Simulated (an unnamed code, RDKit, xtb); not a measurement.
**Isomers of C4H9F2OS+, a sample narrowed down**

Which of a sample of isomers of C4H9F2OS+ (charge +1) is the most stable in the gas at 298.15 K, and what are its properties? The sample is small against all isomers, and the most stable one of this formula need not be in it.

Plan: many cheap relaxations first (GFN2-xTB), then density-functional screening, relaxation at B3LYP/def2-SVP, vibrations (at GFN2-xTB) and a final energy. The numbers are computed, not measured.

### Step 1. Candidates

Isomers were taken from a list of plausible structures; this is a sample, not all of them. That gives 4 candidates.

| label | SMILES | spin |
| --- | --- | --- |
| c290 | C[S+](C)(=O)CC(F)F | singlet |
| c519 | C[S+](C)COC(F)F | singlet |
| c709 | CC[S+](=O)(CF)CF | singlet |
| c922 | COC[S+](CF)CF | singlet |

Candidates are built by distance geometry, with a force field where one applies, in up to four conformers (letters a to d).

### Step 2. Search with GFN2-xTB

All 15 starts are relaxed the same way. One of them, c290c (taken from a list of plausible isomers, embedded by distance geometry and MMFF94), in full:

start.xyz reads:

```xyz
17
c290c
C     -0.659304     0.347663     0.563705
C      1.742652     1.545053    -0.811042
C      1.810971     1.036855     2.125898
C      1.232490     2.266186     2.676814
F      1.862382     2.514271     3.882969
F      1.466019     3.297653     1.893625
O      1.662248    -0.896432     0.245068
S      1.108301     0.610131     0.515360
H     -0.892804    -0.097313    -0.388962
H     -1.137334     1.325130     0.641428
H     -0.880607    -0.284124     1.396141
H      1.346042     2.535097    -0.746310
H      2.795825     1.480773    -0.783233
H      1.368167     1.091517    -1.739858
H      1.692588     0.138100     2.763795
H      2.884773     1.104038     1.936426
H      0.172482     2.179250     2.828301
```

The run is started by

```console
xtb start.xyz --gfn 2 --opt --chrg 1
```

Log, shortened:

```text
* xtb version 6.7.1
[...]
          :  # basis functions                  47          :
[...]
          :  # electrons                        50          :
[...]
          :  Hamiltonian                  GFN2-xTB          :
[...]
          :  net charge                          1          :
          :  unpaired electrons                  0          :
[...]
   *** convergence criteria satisfied after 11 iterations ***
[...]
   *** GEOMETRY OPTIMIZATION CONVERGED AFTER 51 ITERATIONS ***
[...]
   *** convergence criteria satisfied after 3 iterations ***
[...]
         ::                     SUMMARY                     ::
         :::::::::::::::::::::::::::::::::::::::::::::::::::::
         :: total energy             -29.442681587896 Eh    ::
         :: gradient norm              0.000900538165 Eh/a0 ::
         :: HOMO-LUMO gap              7.049385546675 eV    ::
         ::.................................................::
         :: SCC energy               -29.679206147971 Eh    ::
         :: -> isotropic ES            0.149553364686 Eh    ::
         :: -> anisotropic ES         -0.003396367587 Eh    ::
         :: -> anisotropic XC         -0.001913621797 Eh    ::
         :: -> dispersion             -0.011324453607 Eh    ::
         :: repulsion energy           0.236524560074 Eh    ::
         :: add. restraining           0.000000000000 Eh    ::
         :: total charge               1.000000000000 e     ::
         :::::::::::::::::::::::::::::::::::::::::::::::::::::
[...]
        25        2.0000           -0.6328700             -17.2213 (HOMO)
        26                         -0.3738098             -10.1719 (LUMO)
[...]
     #   Z          covCN         q      C6AA      α(0)
     1   6          3.746    -0.203    24.589     7.073
     2   6          3.746    -0.197    24.446     7.053
     3   6          3.795    -0.157    23.543     6.909
     4   6          3.490     0.296    17.548     6.238
     5   9          0.788    -0.202    11.258     3.963
     6   9          0.788    -0.219    11.435     3.994
     7   8          0.860    -0.424    22.173     6.313
     8  16          3.795     0.861   110.742    17.712
     9   1          0.925     0.141     1.454     1.886
    10   1          0.925     0.138     1.476     1.900
    11   1          0.925     0.138     1.477     1.901
    12   1          0.925     0.138     1.479     1.902
    13   1          0.925     0.147     1.410     1.857
    14   1          0.925     0.141     1.456     1.887
[...]
     #   Z sym  total        # sym  WBO       # sym  WBO       # sym  WBO
 ---------------------------------------------------------------------------
     1   6      3.935 --    10      0.961    11      0.956     9      0.953
                             8      0.839
     2   6      3.931 --    12      0.962    13      0.952    14      0.951
                             8      0.837
     3   6      3.964 --     4      0.994    15      0.951    16      0.948
                             8      0.806
     4   6      3.856 --     3      0.994     5      0.965     6      0.947
                            17      0.934
     5   9      1.064 --     4      0.965
     6   9      1.047 --     4      0.947
     7   8      2.092 --     8      1.834
     8  16      4.448 --     7      1.834     1      0.839     2      0.837
                             3      0.806
[...]
molecular dipole:
                 x           y           z       tot (Debye)
 q only:        1.488       1.898       1.804
   full:        1.469       1.914       1.999       7.964
molecular quadrupole (traceless):
[...]
          | TOTAL ENERGY              -29.442681587896 Eh   |
          | GRADIENT NORM               0.000900538165 Eh/α |
          | HOMO-LUMO GAP               7.049385546675 eV   |
           -------------------------------------------------
[...]
```

### Step 3. Distinct minima at GFN2-xTB

15 of the 15 relaxations converged; 1 ended on a minimum already found. 14 distinct structures remain:

| label | start | SMILES after | spin | energy (kcal/mol) |
| --- | --- | --- | --- | --- |
| c519d | drawn | C[S+](C)COC(F)F | singlet | 0.0 |
| c519c | drawn | C[S+](C)COC(F)F | singlet | 0.4 |
| c519a | drawn | C[S+](C)COC(F)F | singlet | 8.4 |
| c519b | drawn | C[S+](C)COC(F)F | singlet | 8.7 |
| c290c | drawn | C[S+](C)(=O)CC(F)F | singlet | 25.5 |
| c290a | drawn | C[S+](C)(=O)CC(F)F | singlet | 25.8 |
| c922a | drawn | COC[S+](CF)CF | singlet | 26.8 |
| c922c | drawn | COC[S+](CF)CF | singlet | 27.7 |
| c290b | drawn | C[S+](C)(=O)CC(F)F | singlet | 29.4 |
| c922d | drawn | COC[S+](CF)CF | singlet | 32.1 |
| c709b | drawn | CC[S+](=O)(CF)CF | singlet | 43.8 |
| c709d | drawn | CC[S+](=O)(CF)CF | singlet | 44.6 |
| c709a | drawn | CC[S+](=O)(CF)CF | singlet | 44.8 |
| c709c | drawn | CC[S+](=O)(CF)CF | singlet | 45.2 |

### Step 4. Second filter: single points

A choice of the minima (the low ones first, few conformers of a pattern, up to a cap) and the lowest that fell apart get a single point at r2SCAN-D4/def2-SVP on the tight-binding geometry, and one at HF/STO-3G for comparison. The lowest singlets are also tried as triplets at the same geometry (label ending in t). Within 30 kcal/mol but not screened, among others: c519a, c519b, c290b. The first, c519d:

input.yaml reads:

```yaml
crystal:
  periodic: [false, false, false]
  atoms:
    - symbol: C
      position_ang: [-0.547822, 2.216169, -0.715804]
    - symbol: C
      position_ang: [-0.963019, -0.404784, -1.545257]
    - symbol: C
      position_ang: [-0.596182, 0.141172, 1.171798]
    - symbol: C
      position_ang: [1.010851, 1.119534, 2.566636]
    - symbol: F
      position_ang: [1.424439, -0.098996, 2.928055]
    - symbol: F
      position_ang: [1.831631, 1.500229, 1.551396]
    - symbol: O
      position_ang: [-0.274852, 1.107036, 2.119889]
    - symbol: S
      position_ang: [0.145537, 0.564288, -0.496046]
    - symbol: H
      position_ang: [-0.318506, 2.544601, -1.726121]
    - symbol: H
      position_ang: [-0.059574, 2.883801, -0.010278]
    - symbol: H
      position_ang: [-1.620906, 2.212438, -0.550481]
    - symbol: H
      position_ang: [-0.770352, -1.459794, -1.371061]
    - symbol: H
      position_ang: [-2.003235, -0.171506, -1.341149]
    - symbol: H
      position_ang: [-0.726980, -0.175640, -2.581301]
    - symbol: H
      position_ang: [-0.218878, -0.852389, 1.437771]
    - symbol: H
      position_ang: [-1.683349, 0.141409, 1.085845]
    - symbol: H
      position_ang: [1.105806, 1.825655, 3.401983]
basis:
  gaussian: {orbitals: def2-SVP}
hamiltonian: {xc: {name: r2SCAN}, dispersion: d4}
total_charge: 1
scf: {lower_state_search: off}
```

The run is started by

```console
dft run input.yaml --threads 4 --pin off --max-ram 7830MiB --events-out events.jsonl --progress --plain --runs-dir runs
```

Log, shortened:

```text
Warning: RAYON_NUM_THREADS=4 ignored (pool sized by the plan → 4); use --threads N
Functional definition: r2SCAN
  name "r2SCAN"
[...]
1798 factors; their error is unknown
[...]
mean field -22584.74099756 eV, -829.9739231729 hartree, gradient 8.1e-6 eV, S^2 0.000000; 0 other end points of the search recorded, 0 dependent functions left out
reference -22584.74100753 eV, -829.9739235394 hartree; 37, 37 occupied and 124, 124 virtual orbitals, 1798 factors
Total energy: -22584.84081201 eV, -829.9775912866 hartree
Checks for a lower state left out: stability, starts, cluster_reference, orbital_swaps, neighbouring_geometries, increment
```

Wall time 2.9 s (4 threads of Arm Neoverse V1, shared host); peak memory 0.23 GiB.

Relative energies in kcal/mol, each column from its lowest structure that stays in one piece:

| label | SMILES | spin | GFN2-xTB | HF/STO-3G | r2SCAN-D4/def2-SVP |
| --- | --- | --- | --- | --- | --- |
| c519c | C[S+](C)COC(F)F | singlet | 0.4 | 0.0 | 0.0 |
| c519d | C[S+](C)COC(F)F | singlet | 0.0 | 0.8 | 1.0 |
| c922c | COC[S+](CF)CF | singlet | 27.7 | 27.6 | 35.7 |
| c922a | COC[S+](CF)CF | singlet | 26.8 | 26.8 | 35.9 |
| c290c | C[S+](C)(=O)CC(F)F | singlet | 25.5 | 166.0 | 37.6 |
| c290a | C[S+](C)(=O)CC(F)F | singlet | 25.8 | 166.1 | 37.6 |
| c519ct | C[S+](C)COC(F)F | triplet | – | – | 146.4 |
| c922ct | COC[S+](CF)CF | triplet | – | – | 156.6 |

Measured from c519c, GFN2-xTB misplaces c290c by 13 kcal/mol against r2SCAN-D4/def2-SVP, so minima dropped on its energies alone could hide the lowest isomer.

### Step 5. Third filter: density-functional geometries

3 candidates are relaxed at B3LYP/def2-SVP (chosen among the lowest in one piece, one conformer a pattern). The first, c519c:

input.yaml reads:

```yaml
crystal:
  periodic: [false, false, false]
  atoms:
    - {symbol: C, position_ang: [-1.057186, -1.127873, 0.310750]}
    - {symbol: C, position_ang: [0.779725, -2.095026, -1.557815]}
    - {symbol: C, position_ang: [-1.540223, -0.743680, -2.520971]}
    - {symbol: C, position_ang: [-0.222822, 1.216808, -2.605987]}
    - {symbol: F, position_ang: [-1.334304, 1.945850, -2.473760]}
    - {symbol: F, position_ang: [0.306947, 1.136567, -1.355242]}
    - {symbol: O, position_ang: [-0.485132, -0.030081, -3.082077]}
    - {symbol: S, position_ang: [-0.999443, -2.030832, -1.257740]}
    - {symbol: H, position_ang: [-0.676856, -1.793223, 1.082186]}
    - {symbol: H, position_ang: [-2.096877, -0.898125, 0.530024]}
    - {symbol: H, position_ang: [-0.462279, -0.220315, 0.279493]}
    - {symbol: H, position_ang: [0.938670, -2.386775, -2.592784]}
    - {symbol: H, position_ang: [1.192743, -2.856764, -0.901323]}
    - {symbol: H, position_ang: [1.245209, -1.134761, -1.357839]}
    - {symbol: H, position_ang: [-2.000999, -1.326490, -3.321463]}
    - {symbol: H, position_ang: [-2.286326, -0.108406, -2.036402]}
    - {symbol: H, position_ang: [0.494915, 1.715753, -3.270626]}
basis:
  gaussian: {orbitals: def2-SVP}
total_charge: 1
hamiltonian: {xc: {name: B3LYP}}
scf: {lower_state_search: off}
relax: {f_tol: 0.006}
```

The run is started by

```console
dft run input.yaml --threads 4 --pin off --max-ram 7830MiB --events-out events.jsonl --progress --plain --runs-dir runs
```

Log, shortened:

```text
Warning: RAYON_NUM_THREADS=4 ignored (pool sized by the plan → 4); use --threads N
[...]
Functional definition: B3LYP
  name "B3LYP"
[...]
1761 factors; integrals over basis functions are off by at most 3.1e-4 eV
[...]
mean field -22591.81801099 eV, -830.2339986196 hartree, gradient 4.6e-6 eV, S^2 0.000000; 0 other end points of the search recorded, 0 dependent functions left out
[...]
reference -22591.81828297 eV, -830.2340086146 hartree; 37, 37 occupied and 124, 124 virtual orbitals, 1761 factors
relax step   1: F+E_penalty+E_count = -22591.81801099 eV  Δ(F+E_penalty+E_count) = +0.000e0 eV  max|allowed force component| = 9.579e-1 eV/Å  Δτ_max = 0.0000 Å  (17 SCF iters, accepted)
[...]
relax step   4: F+E_penalty+E_count = -22591.89213693 eV  Δ(F+E_penalty+E_count) = -4.086e-3 eV  max|allowed force component| = 1.107e-1 eV/Å  Δτ_max = 0.0342 Å  (20 SCF iters, accepted)
[...]
Atom 8 at    -0.695935    -1.650241     1.076971 Å, force    -0.000026     0.000494    -0.000328 eV/Å
Atom 9 at    -2.087964    -0.708682     0.452124 Å, force     0.000731    -0.000597    -0.000938 eV/Å
Atom 10 at    -0.397245    -0.098676     0.183741 Å, force    -0.000424    -0.000439     0.000658 eV/Å
Atom 11 at     0.856860    -2.755592    -2.518377 Å, force    -0.001032     0.000325     0.000524 eV/Å
Atom 12 at     1.134803    -2.868331    -0.746574 Å, force     0.000568     0.000307    -0.000428 eV/Å
Atom 13 at     1.287370    -1.261445    -1.582525 Å, force    -0.000083    -0.000825     0.000120 eV/Å
Atom 14 at    -1.741569    -1.450356    -3.464916 Å, force     0.000601     0.000226     0.001117 eV/Å
Atom 15 at    -2.387231    -0.260992    -2.265196 Å, force     0.000672    -0.000465    -0.000540 eV/Å
Atom 16 at     0.169032     1.986282    -3.188674 Å, force    -0.000651    -0.001741     0.000434 eV/Å
Dipole moment:    -0.082871    -0.760143     0.159829 e Å
Checks for a lower state left out: stability, starts, cluster_reference, orbital_swaps, neighbouring_geometries, increment
```

It took 53 s on 4 threads of Arm Neoverse V1, shared host; peak memory 0.46 GiB.

Energy change by step (eV): 0.0000, -0.0574, -0.0700, -0.0741, -0.0783, -0.0807, -0.0832, -0.0851, -0.0851, -0.0861, -0.0863, -0.0866, -0.0866, -0.0867, -0.0867.

After the run. Bond lengths: C4–F5 1.338 Å, C4–F6 1.357 Å, C3–O7 1.377 Å, C4–O7 1.389 Å, C1–S8 1.819 Å, C2–S8 1.816 Å, C3–S8 1.895 Å, C1–H9 1.099 Å, C1–H10 1.099 Å, C1–H11 1.096 Å, C2–H12 1.099 Å, C2–H13 1.099 Å, C2–H14 1.097 Å, C3–H15 1.099 Å, C3–H16 1.101 Å, C4–H17 1.099 Å. Some angles: F5–C4–F6 107.2°, F5–C4–O7 110.9°, F6–C4–O7 109.1°, C3–O7–C4 120.8°, O7–C3–S8 116.0°, C1–S8–C2 103.7°, C1–S8–C3 105.5°, C2–S8–C3 102.4°, F5–C4–H17 111.6°, F6–C4–H17 109.8°.

### Step 6. Ranking at B3LYP/def2-SVP

| label | spin | r2SCAN-D4/def2-SVP (kcal/mol) | B3LYP/def2-SVP, relaxed (kcal/mol) | time |
| --- | --- | --- | --- | --- |
| c519c | singlet | 0.0 | 0.0 | 53 s |
| c922c | singlet | 35.7 | 34.1 | 40 s |
| c290c | singlet | 37.6 | 40.6 | 50 s |

c519c: Bond lengths: C4–F5 1.338 Å, C4–F6 1.357 Å, C3–O7 1.377 Å, C4–O7 1.389 Å, C1–S8 1.819 Å, C2–S8 1.816 Å, C3–S8 1.895 Å, C1–H9 1.099 Å, C1–H10 1.099 Å, C1–H11 1.096 Å, C2–H12 1.099 Å, C2–H13 1.099 Å, C2–H14 1.097 Å, C3–H15 1.099 Å, C3–H16 1.101 Å, C4–H17 1.099 Å. Some angles: F5–C4–F6 107.2°, F5–C4–O7 110.9°, F6–C4–O7 109.1°, C3–O7–C4 120.8°, O7–C3–S8 116.0°, C1–S8–C2 103.7°, C1–S8–C3 105.5°, C2–S8–C3 102.4°, F5–C4–H17 111.6°, F6–C4–H17 109.8°.

c922c: Bond lengths: C3–F5 1.342 Å, C4–F6 1.349 Å, C1–O7 1.439 Å, C2–O7 1.324 Å, C2–S8 2.033 Å, C3–S8 1.874 Å, C4–S8 1.856 Å, C1–H9 1.103 Å, C1–H10 1.096 Å, C1–H11 1.101 Å, C2–H12 1.104 Å, C2–H13 1.098 Å, C3–H14 1.101 Å, C3–H15 1.102 Å, C4–H16 1.102 Å, C4–H17 1.101 Å. Some angles: F5–C3–S8 107.2°, F6–C4–S8 109.7°, C1–O7–C2 118.2°, O7–C2–S8 109.1°, C2–S8–C3 102.4°, C2–S8–C4 97.4°, C3–S8–C4 99.0°, F5–C3–H14 111.0°, F5–C3–H15 111.7°, S8–C3–H14 108.2°.

c290c: Bond lengths: C3–C4 1.526 Å, C4–F5 1.355 Å, C4–F6 1.355 Å, C1–S8 1.794 Å, C2–S8 1.794 Å, C3–S8 1.827 Å, O7–S8 1.463 Å, C1–H9 1.100 Å, C1–H10 1.098 Å, C1–H11 1.100 Å, C2–H12 1.098 Å, C2–H13 1.100 Å, C2–H14 1.100 Å, C3–H15 1.102 Å, C3–H16 1.102 Å, C4–H17 1.103 Å. Some angles: C3–C4–F5 109.9°, C3–C4–F6 109.9°, F5–C4–F6 108.1°, C4–C3–S8 118.0°, C1–S8–C2 106.6°, C1–S8–C3 107.9°, C1–S8–O7 112.5°, C2–S8–C3 107.9°, C2–S8–O7 112.5°, C3–S8–O7 109.3°.

### Step 7. Are they minima? Harmonic frequencies

The lowest few in one piece go on as finalists. In this search the thermal terms come from GFN2-xTB at its own nearest minimum. The first, c519c:

start.xyz reads:

```xyz
17
c519c
C     -1.038891    -0.983206     0.273212
C      0.766961    -2.226874    -1.559384
C     -1.486320    -0.768752    -2.641904
C     -0.270697     1.297674    -2.453445
F     -1.406683     1.784920    -1.940777
F      0.591593     1.116771    -1.420982
O     -0.493251     0.078108    -3.079571
S     -1.005070    -1.967982    -1.255298
H     -0.695935    -1.650241     1.076971
H     -2.087964    -0.708682     0.452124
H     -0.397245    -0.098676     0.183741
H      0.856860    -2.755592    -2.518377
H      1.134803    -2.868331    -0.746574
H      1.287370    -1.261445    -1.582525
H     -1.741569    -1.450356    -3.464916
H     -2.387231    -0.260992    -2.265196
H      0.169032     1.986282    -3.188674
```

The run is started by

```console
xtb start.xyz --gfn 2 --ohess tight --chrg 1
```

Log, shortened:

```text
* xtb version 6.7.1
[...]
          :  # basis functions                  47          :
[...]
          :  # electrons                        50          :
[...]
          :  Hamiltonian                  GFN2-xTB          :
[...]
          :  net charge                          1          :
          :  unpaired electrons                  0          :
[...]
   *** convergence criteria satisfied after 11 iterations ***
[...]
   *** GEOMETRY OPTIMIZATION CONVERGED AFTER 27 ITERATIONS ***
[...]
   *** convergence criteria satisfied after 3 iterations ***
[...]
         ::                     SUMMARY                     ::
         :::::::::::::::::::::::::::::::::::::::::::::::::::::
         :: total energy             -29.482592353181 Eh    ::
         :: gradient norm              0.000121153039 Eh/a0 ::
         :: HOMO-LUMO gap              5.686408710208 eV    ::
         ::.................................................::
         :: SCC energy               -29.694841926741 Eh    ::
         :: -> isotropic ES            0.137257307079 Eh    ::
         :: -> anisotropic ES         -0.004124165769 Eh    ::
         :: -> anisotropic XC         -0.004736132786 Eh    ::
         :: -> dispersion             -0.010974968145 Eh    ::
         :: repulsion energy           0.212249573560 Eh    ::
         :: add. restraining           0.000000000000 Eh    ::
         :: total charge               1.000000000000 e     ::
         :::::::::::::::::::::::::::::::::::::::::::::::::::::
[...]
        25        2.0000           -0.6279393             -17.0871 (HOMO)
        26                         -0.4189677             -11.4007 (LUMO)
[...]
molecular dipole:
                 x           y           z       tot (Debye)
 q only:       -1.200      -2.951      -2.644
   full:       -1.069      -2.690      -2.746      10.142
molecular quadrupole (traceless):
[...]
          | TOTAL ENERGY              -29.482592353181 Eh   |
          | TOTAL ENTHALPY            -29.343451117885 Eh   |
          | TOTAL FREE ENERGY         -29.390289699302 Eh   |
          | GRADIENT NORM               0.000121159604 Eh/α |
[...]
```

### Step 8. Zero-point energy and free-energy terms

As xtb prints them, at 298.15 K, with its own treatment of low modes:

| label | SMILES | spin | lowest mode (cm⁻¹) | zero-point (kcal/mol) | G − E (kcal/mol) |
| --- | --- | --- | --- | --- | --- |
| c519c | C[S+](C)COC(F)F | singlet | 43 | 80.3 | 57.9 |
| c922c | COC[S+](CF)CF | singlet | 35 | 79.6 | 56.3 |
| c290c | C[S+](C)(=O)CC(F)F | singlet | 32i | 79.5 | 58.0 |

c290c keeps an imaginary mode, a small one that points to a nearly free motion; the harmonic terms are rough for it.

### Step 9. Last filter: a higher level

Each finalist gets a single point at CCSD(T)/def2-SVP + MP2/def2-TZVPP - MP2/def2-SVP.

c519c, CCSD(T)/def2-SVP:

input.yaml reads:

```yaml
crystal:
  periodic: [false, false, false]
  atoms:
    - {symbol: C, position_ang: [-1.038891, -0.983206, 0.273212]}
    - {symbol: C, position_ang: [0.766961, -2.226874, -1.559384]}
    - {symbol: C, position_ang: [-1.486320, -0.768752, -2.641904]}
    - {symbol: C, position_ang: [-0.270697, 1.297674, -2.453445]}
    - {symbol: F, position_ang: [-1.406683, 1.784920, -1.940777]}
    - {symbol: F, position_ang: [0.591593, 1.116771, -1.420982]}
    - {symbol: O, position_ang: [-0.493251, 0.078108, -3.079571]}
    - {symbol: S, position_ang: [-1.005070, -1.967982, -1.255298]}
    - {symbol: H, position_ang: [-0.695935, -1.650241, 1.076971]}
    - {symbol: H, position_ang: [-2.087964, -0.708682, 0.452124]}
    - {symbol: H, position_ang: [-0.397245, -0.098676, 0.183741]}
    - {symbol: H, position_ang: [0.856860, -2.755592, -2.518377]}
    - {symbol: H, position_ang: [1.134803, -2.868331, -0.746574]}
    - {symbol: H, position_ang: [1.287370, -1.261445, -1.582525]}
    - {symbol: H, position_ang: [-1.741569, -1.450356, -3.464916]}
    - {symbol: H, position_ang: [-2.387231, -0.260992, -2.265196]}
    - {symbol: H, position_ang: [0.169032, 1.986282, -3.188674]}
basis:
  gaussian:
    orbitals: def2-SVP
total_charge: 1
correlation:
  method: ccsd_t
  frozen_orbitals: {O: 1, H: 0, F: 1, S: 5, C: 1}
```

The run is started by

```console
dft run input.yaml --threads 4 --pin off --max-ram 7830MiB --events-out events.jsonl --progress --plain --runs-dir runs
```

Log, shortened:

```text
Warning: RAYON_NUM_THREADS=4 ignored (pool sized by the plan → 4); use --threads N
Functional definition: HF
  name "HF"
[...]
1600 factors; integrals over basis functions are off by at most 1.3e-3 eV
[...]
mean field -22511.04718084 eV, -827.2657253601 hartree, gradient 2.1e-6 eV, S^2 0.000000; 0 other end points of the search recorded, 0 dependent functions left out
12 core orbitals not correlated: weight in the atoms' cores, before any rotation towards them, 1.000 or more for the frozen orbitals, at most 0.000 for the correlated occupied ones
reference -22511.04718084 eV, -827.2657253601 hartree; 25, 25 occupied and 124, 124 virtual orbitals, 1600 factors
second order -33.75902981 eV of doubles, -0.00000000 eV of singles
cycle   1  -34.65086027 eV  change   -8.9e-1 eV  update   1.3e-1
[...]
cycle   9  -35.67381929 eV  change   -2.1e-5 eV  update   3.0e-5
perturbative correction -0.96687117 eV, -0.0355318600 hartree
Total energy: -22547.68787129 eV, -828.6122458982 hartree
```

Run time: 85 s. Hardware: 4 threads of Arm Neoverse V1, shared host; peak memory 1.8 GiB.

(Part 1 of 2 ends here.)
